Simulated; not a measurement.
## AlS: an atomisation energy, step by step

Computed with the Python package of the program (0.2.0).

The cells in order, each with its output:

**Cell 1**
```python
from collections import Counter

import dft as az
```

**Cell 2**
```python
def total_energy(molecule, charge=0, unpaired=0):
    calc = molecule.calculation().basis(gaussian="6-31G*").functional("r2scan0").scf(lower_state_search="off")
    if charge:
        calc = calc.charge(charge)
    if unpaired:
        calc = calc.spin("collinear", total=unpaired)
    return calc.run(threads=1).report["free_energy_ev"]
```

**Cell 3**
```python
geometry_ang = [
    ("Al", (0.0, 0.0, 0.0)),
    ("S", (0.0, 0.0, 2.18)),
]
molecule = az.Crystal.molecule()
for symbol, xyz in geometry_ang:
    molecule = molecule.atom(symbol, xyz)

# Hund ground states
unpaired = {"Al": 1, "S": 2}
counts = Counter(site.symbol for site in molecule.cartesian_sites)
atom_energy = {s: total_energy(az.Crystal.molecule().atom(s, (0, 0, 0)), 0, unpaired[s]) for s in counts}
whole = total_energy(molecule, 0, 1)
for s, e in atom_energy.items():
    print(f"{s:2s} x{counts[s]}  {e:14.5f} eV")
print(f"AlS: {whole:.5f} eV")
split = sum(counts[s] * e for s, e in atom_energy.items()) - whole
print(f"atomisation energy (no zero-point term): {split:.3f} eV, {split / sum(counts.values()):.3f} eV an atom")
```
Output:
```text
Al x1     -6593.60203 eV
S  x1    -10831.69893 eV
AlS: -17429.21174 eV
atomisation energy (no zero-point term): 3.911 eV, 1.955 eV an atom
```

3.911 eV from the electronic energies, without the zero-point term.

Caveats:
- The settings weren't tested for convergence.
- The geometry is a force-field or estimated start, not a minimum of this method, and the basis set is short of its limit. All parts are taken at fixed geometry, without zero-point energy.
- The species is open-shell (spin multiplicity 2).
- The spin state was assumed, and another may lie lower.
- Wall time of the script: 3.5 s on 1 thread of Arm Neoverse V1 (shared host), peak memory 0.14 GiB.
